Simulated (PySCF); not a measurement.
# CH8GaNS: core binding energies at several levels of theory

Aim: compute the core binding energies of CH8GaNS (`C[S][GaH2-][NH3+]`) at several levels, and see how far they spread and what each costs.

Computed with PySCF 2.14.0, with density-fitted response routines of our own, on a single molecule in the gas phase. Atoms count from 0, in the outputs and in this text.

## Step 1: Starting geometry

12 atoms, charge 0, multiplicity 1; geometry from: GFN2-xTB. The atoms were then displaced at random by about 0.01 Å, so the start is not that level's minimum.

Bonds of the start (Å): C0–S1 1.85, S1–Ga2 2.25, Ga2–N3 2.14, C0–H4 1.08, C0–H5 1.12, C0–H6 1.06, Ga2–H7 1.56, Ga2–H8 1.53, N3–H9 1.04, N3–H10 1.04, N3–H11 1.01.

## Step 2: Relaxing the molecule at PBE0-D3(BJ)/def2-SVP

The job: settings as JSON, then the geometry in Å.

```
{"job": {"xc": "PBE0", "basis": "def2-SVP", "d3": "d3bj", "grid": 1, "shake": 0.01, "kind": "geom"}, "charge": 0, "multiplicity": 1}
C      2.495110    -0.270980    -0.155580
S      0.936690    -0.889060     0.623260
Ga    -0.472380     0.758500     0.033350
N     -2.255310    -0.408630     0.165430
H      3.012740     0.361600     0.545940
H      2.227800     0.340140    -1.053290
H      3.082250    -1.112130    -0.430350
H     -0.868770     1.889240     1.025030
H     -0.377950     1.191190    -1.436040
H     -3.147050     0.084160    -0.062530
H     -2.376000    -0.729170     1.145630
H     -2.217450    -1.243140    -0.409890
```

Run with:

```console
$ OMP_NUM_THREADS=1 python probes_run.py task.json out
```

One launch serves the whole session: the jobs run in the order shown.

Log:

```text
step   0  E = -2419.80816210  max force = 0.037797
step   1  E = -2419.81224279  max force = 0.004837
step   2  E = -2419.81309420  max force = 0.002094
step   3  E = -2419.81428165  max force = 0.005137
step   4  E = -2419.81507720  max force = 0.006682
step   5  E = -2419.81563558  max force = 0.004189
step   6  E = -2419.81606552  max force = 0.001219
step   7  E = -2419.81619239  max force = 0.002078
step   8  E = -2419.81631950  max force = 0.001589
step   9  E = -2419.81639830  max force = 0.000988
step  10  E = -2419.81643764  max force = 0.000516
step  11  E = -2419.81646305  max force = 0.000546
step  12  E = -2419.81649324  max force = 0.000825
step  13  E = -2419.81652288  max force = 0.001276
step  14  E = -2419.81654005  max force = 0.001477
step  15  E = -2419.81658754  max force = 0.001193
step  16  E = -2419.81666772  max force = 0.000730
step  17  E = -2419.81666056  max force = 0.000421
step  18  E = -2419.81667064  max force = 0.000343
optimisation converged
```

Wall time 2.5 min (1 thread of Intel Xeon Platinum 8259CL at 2.50GHz, shared host); peak memory 0.5 GiB.

The steps of the relaxation:

```csv
step,energy from step 0 (eV),largest force component (eV/Å)
0,0.0000,1.9436
1,-0.1110,0.2487
2,-0.1342,0.1077
3,-0.1665,0.2642
4,-0.1882,0.3436
5,-0.2034,0.2154
6,-0.2151,0.0627
7,-0.2185,0.1069
8,-0.2220,0.0817
9,-0.2241,0.0508
10,-0.2252,0.0265
11,-0.2259,0.0281
12,-0.2267,0.0424
13,-0.2275,0.0656
14,-0.2280,0.0760
15,-0.2293,0.0613
16,-0.2314,0.0375
17,-0.2313,0.0216
18,-0.2315,0.0176
```

Distances of close pairs at the start and the end, largest changes first:

```csv
bond,before (Å),after (Å),change (Å)
Ga2–H8,1.535,1.577,+0.042
C0–H6,1.062,1.099,+0.037
N3–H9,1.044,1.020,-0.024
C0–S1,1.849,1.825,-0.024
C0–H4,1.077,1.099,+0.022
Ga2–N3,2.135,2.155,+0.020
Ga2–H7,1.555,1.574,+0.019
N3–H10,1.038,1.020,-0.018
```

The next job starts from the end point, and lists it.

```csv
at the end point,value
point group (found at 0.08 Å tolerance),C1
"rotational constants (GHz, main isotopes)","5.144, 2.006, 1.789"
dipole moment (D),5.49
```

## Step 3: Core-electron binding energies: SCAN, X2C

The job: settings as JSON, then the geometry in Å.

```
{"job": {"kind": "xps"}, "charge": 0, "multiplicity": 1}
C      2.110747    -0.552556    -0.288580
S      1.134165    -0.283452     1.229522
Ga    -0.450855     1.144325     0.517470
N     -1.914119    -0.328749    -0.058739
H      2.323848     0.394432    -0.804188
H      1.607277    -1.233228    -0.991728
H      3.065834    -1.011001     0.004235
H     -1.250137     1.840028     1.681190
H     -0.158775     1.813945    -0.880179
H     -2.774019     0.034655    -0.470525
H     -2.160315    -0.865613     0.773185
H     -1.494196    -0.981172    -0.720849
```

Method: delta-SCF UKS SCAN, pcX-2 on the ionised atom, pcseg-1 elsewhere, spin-free X2C.

Log:

```text
ground state, core basis on atom 0 (C), 144 functions
  cycle   1  E = -2436.51965438  |g| = 4.38e-01
  cycle   2  E = -2436.48282244  |g| = 5.70e-01
  cycle   3  E = -2436.57381416  |g| = 7.49e-02
  cycle   4  E = -2436.57577466  |g| = 2.42e-02
  cycle   5  E = -2436.57593673  |g| = 1.06e-02
  cycle   6  E = -2436.57596048  |g| = 2.64e-03
  cycle   7  E = -2436.57596620  |g| = 5.44e-04
  cycle   8  E = -2436.57596340  |g| = 1.67e-04
  E(ground) = -2436.85181037 Eh
hole in C 1s of atom 0
  cycle   1  E = -2425.31612861  |g| = 1.50e+00
  cycle   2  E = -2424.18891610  |g| = 2.02e+00
  cycle   3  E = -2425.79880147  |g| = 4.02e-01
  cycle   4  E = -2425.86879004  |g| = 1.82e-01
  cycle   5  E = -2425.88908478  |g| = 5.77e-02
  cycle   6  E = -2425.89063404  |g| = 1.58e-02
  cycle   7  E = -2425.89077643  |g| = 6.73e-03
  cycle   8  E = -2425.89080798  |g| = 2.33e-03
  cycle   9  E = -2425.89081379  |g| = 1.27e-03
  cycle  10  E = -2425.89081349  |g| = 4.76e-04
  E(ion) = -2426.16745247 Eh   <S^2> = 0.7738   hole on atom = 1.000   binding energy = 290.736 eV
ground state, core basis on atom 1 (S), 155 functions
  cycle   1  E = -2436.72269536  |g| = 4.06e-01
  cycle   2  E = -2436.72240781  |g| = 4.94e-02
  cycle   3  E = -2436.72139746  |g| = 7.70e-02
  cycle   4  E = -2436.72309660  |g| = 4.58e-03
  cycle   5  E = -2436.72309990  |g| = 1.86e-03
  cycle   6  E = -2436.72309973  |g| = 1.98e-04
  E(ground) = -2436.98493858 Eh
hole in S 1s of atom 1
  cycle   1  E = -2344.52867066  |g| = 5.08e+00
  cycle   2  E = -2344.60910956  |g| = 2.26e+00
  cycle   3  E = -2344.90629907  |g| = 1.19e+00
  cycle   4  E = -2345.70251068  |g| = 3.26e-01
  cycle   5  E = -2345.74878798  |g| = 1.36e-01
  cycle   6  E = -2345.75761173  |g| = 4.18e-02
  cycle   7  E = -2345.75830863  |g| = 1.44e-02
  cycle   8  E = -2345.75840117  |g| = 5.88e-03
  cycle   9  E = -2345.75842050  |g| = 9.50e-04
  cycle  10  E = -2345.75842072  |g| = 5.68e-04
  cycle  11  E = -2345.75842200  |g| = 3.80e-04
  E(ion) = -2346.01240091 Eh   <S^2> = 0.7516   hole on atom = 1.000   binding energy = 2475.489 eV
hole in S 2p of atom 1
  cycle   1  E = -2430.08227510  |g| = 1.52e+00
  cycle   2  E = -2429.86042392  |g| = 1.36e+00
  cycle   3  E = -2430.47655561  |g| = 3.07e-01
  cycle   4  E = -2430.53023747  |g| = 1.03e-01
  cycle   5  E = -2430.53482263  |g| = 5.10e-02
  cycle   6  E = -2430.53609804  |g| = 1.33e-02
  cycle   7  E = -2430.53618703  |g| = 4.41e-03
  cycle   8  E = -2430.53619497  |g| = 1.83e-03
  cycle   9  E = -2430.53620075  |g| = 6.96e-04
  cycle  10  E = -2430.53620084  |g| = 2.92e-04
  E(ion) = -2430.80433630 Eh   <S^2> = 0.7555   hole on atom = 1.001   binding energy = 168.183 eV
  2p3/2 = 167.619 eV   2p1/2 = 168.860 eV
ground state, core basis on atom 3 (N), 144 functions
  cycle   1  E = -2436.58710413  |g| = 7.64e-02
  cycle   2  E = -2436.58674584  |g| = 4.30e-02
  cycle   3  E = -2436.58686262  |g| = 3.85e-02
  cycle   4  E = -2436.58732490  |g| = 2.04e-03
  cycle   5  E = -2436.58732547  |g| = 4.46e-04
  E(ground) = -2436.86202141 Eh
hole in N 1s of atom 3
  cycle   1  E = -2420.93451887  |g| = 1.85e+00
  cycle   2  E = -2415.69965000  |g| = 2.93e+00
  cycle   3  E = -2421.09373103  |g| = 8.40e-01
  cycle   4  E = -2421.46581338  |g| = 4.68e-01
  cycle   5  E = -2421.59627997  |g| = 1.85e-01
  cycle   6  E = -2421.61925861  |g| = 5.62e-02
  cycle   7  E = -2421.62127069  |g| = 1.31e-02
  cycle   8  E = -2421.62136841  |g| = 3.88e-03
  cycle   9  E = -2421.62137587  |g| = 2.17e-03
  cycle  10  E = -2421.62137868  |g| = 6.44e-04
  cycle  11  E = -2421.62138066  |g| = 2.22e-04
  E(ion) = -2421.89544981 Eh   <S^2> = 0.7654   hole on atom = 1.000   binding energy = 407.261 eV
```

It took 30 s on 1 thread of Intel Xeon Platinum 8259CL at 2.50GHz, shared host; peak memory 0.49 GiB.

Binding energies by hole, beside the orbital energy of the ground state; the difference holds orbital relaxation and, for a density functional, its self-interaction error:

```csv
hole,stands for,environment,ΔSCF (eV; 2p as the shell's mean),−ε (eV),⟨S²⟩
C1s on C0,C0,methyl carbon bonded to S,290.74,274.0,0.774
S1s on S1,S1,"sulfur bonded to C, Ga",2475.49,2413.8,0.752
S2p on S1,S1,"sulfur bonded to C, Ga",168.03,156.8,0.756
N1s on N3,N3,donor nitrogen of a Lewis adduct,407.26,387.8,0.765
```

With the spin-orbit splitting: S1 2p3/2 167.62, 2p1/2 168.86 eV. The table gives each 2p level as the mean over the whole 2p shell (two parts 2p3/2, one part 2p1/2), which differs a little from the single hole in the log.

## Step 4: Core-electron binding energies: B3LYP, X2C

Settings changed since step 3:

```diff
@@ -1,2 +1,2 @@
-{"job": {"kind": "xps"}, "charge": 0, "multiplicity": 1}
+{"job": {"kind": "xps", "xc": "B3LYP"}, "charge": 0, "multiplicity": 1}
 C      2.110747    -0.552556    -0.288580
```

Method: delta-SCF UKS B3LYP, pcX-2 on the ionised atom, pcseg-1 elsewhere, spin-free X2C.

Log:

```text
ground state, core basis on atom 0 (C), 144 functions
  cycle   1  E = -2436.71693674  |g| = 3.72e-01
  cycle   2  E = -2436.70755131  |g| = 4.27e-01
  cycle   3  E = -2436.75972931  |g| = 4.86e-02
  cycle   4  E = -2436.76048702  |g| = 1.14e-02
  cycle   5  E = -2436.76052072  |g| = 5.04e-03
  cycle   6  E = -2436.76052615  |g| = 1.29e-03
  cycle   7  E = -2436.76052592  |g| = 1.82e-04
  E(ground) = -2436.76371381 Eh
hole in C 1s of atom 0
  cycle   1  E = -2425.50860014  |g| = 1.51e+00
  cycle   2  E = -2424.76980455  |g| = 1.86e+00
  cycle   3  E = -2426.03041100  |g| = 3.05e-01
  cycle   4  E = -2426.07016146  |g| = 8.77e-02
  cycle   5  E = -2426.07452808  |g| = 1.76e-02
  cycle   6  E = -2426.07471516  |g| = 5.08e-03
  cycle   7  E = -2426.07472922  |g| = 2.44e-03
  cycle   8  E = -2426.07473279  |g| = 8.82e-04
  cycle   9  E = -2426.07473451  |g| = 3.60e-04
  E(ion) = -2426.07789231 Eh   <S^2> = 0.7623   hole on atom = 1.000   binding energy = 290.776 eV
ground state, core basis on atom 1 (S), 155 functions
  cycle   1  E = -2436.89506099  |g| = 2.24e-01
  cycle   2  E = -2436.89516592  |g| = 3.85e-02
  cycle   3  E = -2436.89517295  |g| = 2.48e-02
  cycle   4  E = -2436.89527828  |g| = 5.96e-03
  cycle   5  E = -2436.89528727  |g| = 9.80e-04
  cycle   6  E = -2436.89528526  |g| = 1.30e-04
  E(ground) = -2436.89855060 Eh
hole in S 1s of atom 1
  cycle   1  E = -2344.78379751  |g| = 5.14e+00
  cycle   2  E = -2345.14376166  |g| = 2.17e+00
  cycle   3  E = -2345.67453892  |g| = 8.12e-01
  cycle   4  E = -2345.96209893  |g| = 2.68e-01
  cycle   5  E = -2345.99717566  |g| = 8.45e-02
  cycle   6  E = -2346.00071469  |g| = 1.51e-02
  cycle   7  E = -2346.00082304  |g| = 3.66e-03
  cycle   8  E = -2346.00082715  |g| = 7.92e-04
  cycle   9  E = -2346.00082784  |g| = 3.42e-04
  E(ion) = -2346.00411458 Eh   <S^2> = 0.7515   hole on atom = 1.000   binding energy = 2473.364 eV
hole in S 2p of atom 1
  cycle   1  E = -2430.28392278  |g| = 1.52e+00
  cycle   2  E = -2430.23852771  |g| = 1.24e+00
  cycle   3  E = -2430.70186670  |g| = 1.93e-01
  cycle   4  E = -2430.71999604  |g| = 9.29e-02
  cycle   5  E = -2430.72401653  |g| = 3.24e-02
  cycle   6  E = -2430.72457156  |g| = 1.89e-03
  cycle   7  E = -2430.72457193  |g| = 1.08e-03
  cycle   8  E = -2430.72457252  |g| = 4.35e-04
  E(ion) = -2430.72781392 Eh   <S^2> = 0.7530   hole on atom = 1.001   binding energy = 167.914 eV
  2p3/2 = 167.401 eV   2p1/2 = 168.628 eV
ground state, core basis on atom 3 (N), 144 functions
  cycle   1  E = -2436.77074016  |g| = 5.42e-02
  cycle   2  E = -2436.77067752  |g| = 2.62e-02
  cycle   3  E = -2436.77071374  |g| = 2.25e-02
  cycle   4  E = -2436.77081534  |g| = 1.10e-03
  cycle   5  E = -2436.77081725  |g| = 2.44e-04
  E(ground) = -2436.77410910 Eh
hole in N 1s of atom 3
  cycle   1  E = -2421.12608957  |g| = 1.86e+00
  cycle   2  E = -2417.03046099  |g| = 2.85e+00
  cycle   3  E = -2421.40852442  |g| = 7.13e-01
  cycle   4  E = -2421.67647906  |g| = 4.20e-01
  cycle   5  E = -2421.79572365  |g| = 1.15e-01
  cycle   6  E = -2421.80469438  |g| = 3.29e-02
  cycle   7  E = -2421.80535520  |g| = 8.15e-03
  cycle   8  E = -2421.80538460  |g| = 2.69e-03
  cycle   9  E = -2421.80538908  |g| = 1.16e-03
  cycle  10  E = -2421.80538957  |g| = 2.82e-04
  E(ion) = -2421.80859948 Eh   <S^2> = 0.7598   hole on atom = 1.000   binding energy = 407.232 eV
```

Run time: 40 s. Hardware: 1 thread of Intel Xeon Platinum 8259CL at 2.50GHz, shared host; peak memory 0.62 GiB.

Binding energies by hole, beside the orbital energy of the ground state; the difference holds orbital relaxation and, for a density functional, its self-interaction error:

```csv
hole,stands for,environment,ΔSCF (eV; 2p as the shell's mean),−ε (eV),⟨S²⟩
C1s on C0,C0,methyl carbon bonded to S,290.78,277.3,0.762
S1s on S1,S1,"sulfur bonded to C, Ga",2473.36,2423.9,0.752
S2p on S1,S1,"sulfur bonded to C, Ga",167.81,159.1,0.753
N1s on N3,N3,donor nitrogen of a Lewis adduct,407.23,391.6,0.760
```

With the spin-orbit splitting: S1 2p3/2 167.40, 2p1/2 168.63 eV. The table gives each 2p level as the mean over the whole 2p shell (two parts 2p3/2, one part 2p1/2), which differs a little from the single hole in the log.

## Step 5: Core holes by ΔSCF: PBE0, X2C

Settings changed since step 4:

```diff
@@ -1,2 +1,2 @@
-{"job": {"kind": "xps", "xc": "B3LYP"}, "charge": 0, "multiplicity": 1}
+{"job": {"kind": "xps", "xc": "PBE0"}, "charge": 0, "multiplicity": 1}
 C      2.110747    -0.552556    -0.288580
```

Method: delta-SCF UKS PBE0, pcX-2 on the ionised atom, pcseg-1 elsewhere, spin-free X2C.

Log:

```text
ground state, core basis on atom 0 (C), 144 functions
  cycle   1  E = -2436.13054113  |g| = 3.26e-01
  cycle   2  E = -2436.13382900  |g| = 3.25e-01
  cycle   3  E = -2436.16548715  |g| = 4.10e-02
  cycle   4  E = -2436.16602021  |g| = 9.29e-03
  cycle   5  E = -2436.16604602  |g| = 3.55e-03
  cycle   6  E = -2436.16604884  |g| = 1.05e-03
  cycle   7  E = -2436.16604822  |g| = 1.84e-04
  E(ground) = -2436.16903339 Eh
hole in C 1s of atom 0
  cycle   1  E = -2424.93402349  |g| = 1.51e+00
  cycle   2  E = -2424.37164096  |g| = 1.73e+00
  cycle   3  E = -2425.45839097  |g| = 2.93e-01
  cycle   4  E = -2425.49570437  |g| = 7.66e-02
  cycle   5  E = -2425.49907563  |g| = 1.46e-02
  cycle   6  E = -2425.49922084  |g| = 4.08e-03
  cycle   7  E = -2425.49923253  |g| = 2.31e-03
  cycle   8  E = -2425.49923813  |g| = 9.65e-04
  cycle   9  E = -2425.49923796  |g| = 4.13e-04
  E(ion) = -2425.50219145 Eh   <S^2> = 0.7664   hole on atom = 1.000   binding energy = 290.260 eV
ground state, core basis on atom 1 (S), 155 functions
  cycle   1  E = -2436.30125942  |g| = 2.78e-01
  cycle   2  E = -2436.30134278  |g| = 3.07e-02
  cycle   3  E = -2436.30133631  |g| = 2.23e-02
  cycle   4  E = -2436.30142479  |g| = 5.06e-03
  cycle   5  E = -2436.30143159  |g| = 7.99e-04
  cycle   6  E = -2436.30143291  |g| = 8.63e-05
  E(ground) = -2436.30458690 Eh
hole in S 1s of atom 1
  cycle   1  E = -2344.21189933  |g| = 5.13e+00
  cycle   2  E = -2344.69802392  |g| = 2.04e+00
  cycle   3  E = -2345.19639556  |g| = 6.92e-01
  cycle   4  E = -2345.40166498  |g| = 2.25e-01
  cycle   5  E = -2345.42680180  |g| = 6.58e-02
  cycle   6  E = -2345.42894355  |g| = 1.03e-02
  cycle   7  E = -2345.42898940  |g| = 2.36e-03
  cycle   8  E = -2345.42899509  |g| = 5.64e-04
  cycle   9  E = -2345.42899429  |g| = 2.48e-04
  E(ion) = -2345.43214806 Eh   <S^2> = 0.7516   hole on atom = 1.000   binding energy = 2472.765 eV
hole in S 2p of atom 1
  cycle   1  E = -2429.69638642  |g| = 1.51e+00
  cycle   2  E = -2429.72870252  |g| = 1.14e+00
  cycle   3  E = -2430.11927023  |g| = 1.70e-01
  cycle   4  E = -2430.13328343  |g| = 8.05e-02
  cycle   5  E = -2430.13635407  |g| = 2.57e-02
  cycle   6  E = -2430.13669955  |g| = 1.72e-03
  cycle   7  E = -2430.13670061  |g| = 9.60e-04
  cycle   8  E = -2430.13669961  |g| = 3.98e-04
  E(ion) = -2430.13980803 Eh   <S^2> = 0.7536   hole on atom = 1.001   binding energy = 167.752 eV
  2p3/2 = 167.244 eV   2p1/2 = 168.467 eV
ground state, core basis on atom 3 (N), 144 functions
  cycle   1  E = -2436.17601441  |g| = 7.30e-02
  cycle   2  E = -2436.17597631  |g| = 2.25e-02
  cycle   3  E = -2436.17596471  |g| = 2.40e-02
  cycle   4  E = -2436.17608603  |g| = 1.13e-03
  cycle   5  E = -2436.17608512  |g| = 1.31e-04
  E(ground) = -2436.17917386 Eh
hole in N 1s of atom 3
  cycle   1  E = -2420.54805484  |g| = 1.86e+00
  cycle   2  E = -2419.11775238  |g| = 2.20e+00
  cycle   3  E = -2421.01315543  |g| = 5.64e-01
  cycle   4  E = -2421.16909825  |g| = 2.84e-01
  cycle   5  E = -2421.22480986  |g| = 7.49e-02
  cycle   6  E = -2421.22832116  |g| = 1.61e-02
  cycle   7  E = -2421.22848858  |g| = 5.00e-03
  cycle   8  E = -2421.22850590  |g| = 1.64e-03
  cycle   9  E = -2421.22850769  |g| = 8.48e-04
  cycle  10  E = -2421.22850914  |g| = 2.17e-04
  E(ion) = -2421.23154153 Eh   <S^2> = 0.7611   hole on atom = 1.000   binding energy = 406.746 eV
```

Run time: 38 s. Hardware: 1 thread of Intel Xeon Platinum 8259CL at 2.50GHz, shared host; peak memory 0.62 GiB.

The holes in one table. −ε is the ground-state orbital energy:

```csv
hole,stands for,environment,ΔSCF (eV; 2p as the shell's mean),−ε (eV),⟨S²⟩
C1s on C0,C0,methyl carbon bonded to S,290.26,278.7,0.766
S1s on S1,S1,"sulfur bonded to C, Ga",2472.77,2428.6,0.752
S2p on S1,S1,"sulfur bonded to C, Ga",167.65,160.2,0.754
N1s on N3,N3,donor nitrogen of a Lewis adduct,406.75,393.4,0.761
```

With the spin-orbit splitting: S1 2p3/2 167.24, 2p1/2 168.47 eV. The table gives each 2p level as the mean over the whole 2p shell (two parts 2p3/2, one part 2p1/2), which differs a little from the single hole in the log.

## Step 6: X-ray photoelectron lines: PBE, X2C

Settings changed since step 5:

```diff
@@ -1,2 +1,2 @@
-{"job": {"kind": "xps", "xc": "PBE0"}, "charge": 0, "multiplicity": 1}
+{"job": {"kind": "xps", "xc": "PBE"}, "charge": 0, "multiplicity": 1}
 C      2.110747    -0.552556    -0.288580
```

Method: delta-SCF UKS PBE, pcX-2 on the ionised atom, pcseg-1 elsewhere, spin-free X2C.

Log:

```text
ground state, core basis on atom 0 (C), 144 functions
  cycle   1  E = -2436.02681721  |g| = 4.63e-01
  cycle   2  E = -2435.94339028  |g| = 7.13e-01
  cycle   3  E = -2436.08784775  |g| = 8.75e-02
  cycle   4  E = -2436.09065543  |g| = 2.39e-02
  cycle   5  E = -2436.09081602  |g| = 1.23e-02
  cycle   6  E = -2436.09085055  |g| = 2.46e-03
  cycle   7  E = -2436.09085236  |g| = 4.02e-04
  E(ground) = -2436.09487801 Eh
hole in C 1s of atom 0
  cycle   1  E = -2424.87220527  |g| = 1.52e+00
  cycle   2  E = -2423.21353190  |g| = 2.29e+00
  cycle   3  E = -2425.30424125  |g| = 4.52e-01
  cycle   4  E = -2425.38548878  |g| = 2.70e-01
  cycle   5  E = -2425.43534624  |g| = 7.85e-02
  cycle   6  E = -2425.43825272  |g| = 2.64e-02
  cycle   7  E = -2425.43860796  |g| = 7.87e-03
  cycle   8  E = -2425.43863393  |g| = 2.46e-03
  cycle   9  E = -2425.43863796  |g| = 3.63e-04
  E(ion) = -2425.44262518 Eh   <S^2> = 0.7630   hole on atom = 1.000   binding energy = 289.863 eV
ground state, core basis on atom 1 (S), 155 functions
  cycle   1  E = -2436.22705232  |g| = 3.54e-01
  cycle   2  E = -2436.22710593  |g| = 4.66e-02
  cycle   3  E = -2436.22693456  |g| = 4.27e-02
  cycle   4  E = -2436.22726333  |g| = 1.21e-02
  cycle   5  E = -2436.22731150  |g| = 2.67e-03
  cycle   6  E = -2436.22731324  |g| = 3.64e-04
  E(ground) = -2436.23154610 Eh
hole in S 1s of atom 1
  cycle   1  E = -2344.17724208  |g| = 5.17e+00
  cycle   2  E = -2343.25922373  |g| = 2.72e+00
  cycle   3  E = -2338.27445155  |g| = 2.52e+00
  cycle   4  E = -2345.32015849  |g| = 3.48e-01
  cycle   5  E = -2345.36124271  |g| = 3.05e-01
  cycle   6  E = -2345.39882427  |g| = 9.77e-02
  cycle   7  E = -2345.40279898  |g| = 2.74e-02
  cycle   8  E = -2345.40315955  |g| = 4.53e-03
  cycle   9  E = -2345.40317283  |g| = 1.02e-03
  cycle  10  E = -2345.40317299  |g| = 2.17e-04
  E(ion) = -2345.40741561 Eh   <S^2> = 0.7512   hole on atom = 1.000   binding energy = 2471.450 eV
hole in S 2p of atom 1
  cycle   1  E = -2429.63154644  |g| = 1.53e+00
  cycle   2  E = -2428.85036677  |g| = 1.69e+00
  cycle   3  E = -2429.93868737  |g| = 4.28e-01
  cycle   4  E = -2430.06093047  |g| = 1.58e-01
  cycle   5  E = -2430.06995959  |g| = 9.45e-02
  cycle   6  E = -2430.07457173  |g| = 1.26e-02
  cycle   7  E = -2430.07465213  |g| = 5.84e-03
  cycle   8  E = -2430.07467337  |g| = 1.04e-03
  cycle   9  E = -2430.07467263  |g| = 5.31e-04
  cycle  10  E = -2430.07467365  |g| = 1.76e-04
  E(ion) = -2430.07885192 Eh   <S^2> = 0.7520   hole on atom = 1.001   binding energy = 167.423 eV
  2p3/2 = 166.886 eV   2p1/2 = 168.124 eV
ground state, core basis on atom 3 (N), 144 functions
  cycle   1  E = -2436.10092654  |g| = 9.12e-02
  cycle   2  E = -2436.10073069  |g| = 3.70e-02
  cycle   3  E = -2436.10049631  |g| = 4.97e-02
  cycle   4  E = -2436.10101850  |g| = 2.47e-03
  cycle   5  E = -2436.10102039  |g| = 5.14e-04
  cycle   6  E = -2436.10101893  |g| = 1.58e-04
  E(ground) = -2436.10517819 Eh
hole in N 1s of atom 3
  cycle   1  E = -2420.48651452  |g| = 1.87e+00
  cycle   2  E = -2411.77443798  |g| = 3.54e+00
  cycle   3  E = -2420.67694175  |g| = 7.72e-01
  cycle   4  E = -2420.26278336  |g| = 9.52e-01
  cycle   5  E = -2421.11341943  |g| = 2.50e-01
  cycle   6  E = -2421.15850938  |g| = 1.37e-01
  cycle   7  E = -2421.16896753  |g| = 3.82e-02
  cycle   8  E = -2421.16974797  |g| = 1.43e-02
  cycle   9  E = -2421.16987703  |g| = 3.15e-03
  cycle  10  E = -2421.16988182  |g| = 6.52e-04
  cycle  11  E = -2421.16988257  |g| = 1.82e-04
  E(ion) = -2421.17397005 Eh   <S^2> = 0.7603   hole on atom = 1.000   binding energy = 406.299 eV
```

Wall time 22 s (1 thread of Intel Xeon Platinum 8259CL at 2.50GHz, shared host); peak memory 0.48 GiB.

Binding energies by hole, beside the orbital energy of the ground state; the difference holds orbital relaxation and, for a density functional, its self-interaction error:

```csv
hole,stands for,environment,ΔSCF (eV; 2p as the shell's mean),−ε (eV),⟨S²⟩
C1s on C0,C0,methyl carbon bonded to S,289.86,269.4,0.763
S1s on S1,S1,"sulfur bonded to C, Ga",2471.45,2401.8,0.751
S2p on S1,S1,"sulfur bonded to C, Ga",167.30,153.6,0.752
N1s on N3,N3,donor nitrogen of a Lewis adduct,406.30,382.5,0.760
```

With the spin-orbit splitting: S1 2p3/2 166.89, 2p1/2 168.12 eV. The table gives each 2p level as the mean over the whole 2p shell (two parts 2p3/2, one part 2p1/2), which differs a little from the single hole in the log.

(Continued in part 2 of 2.)
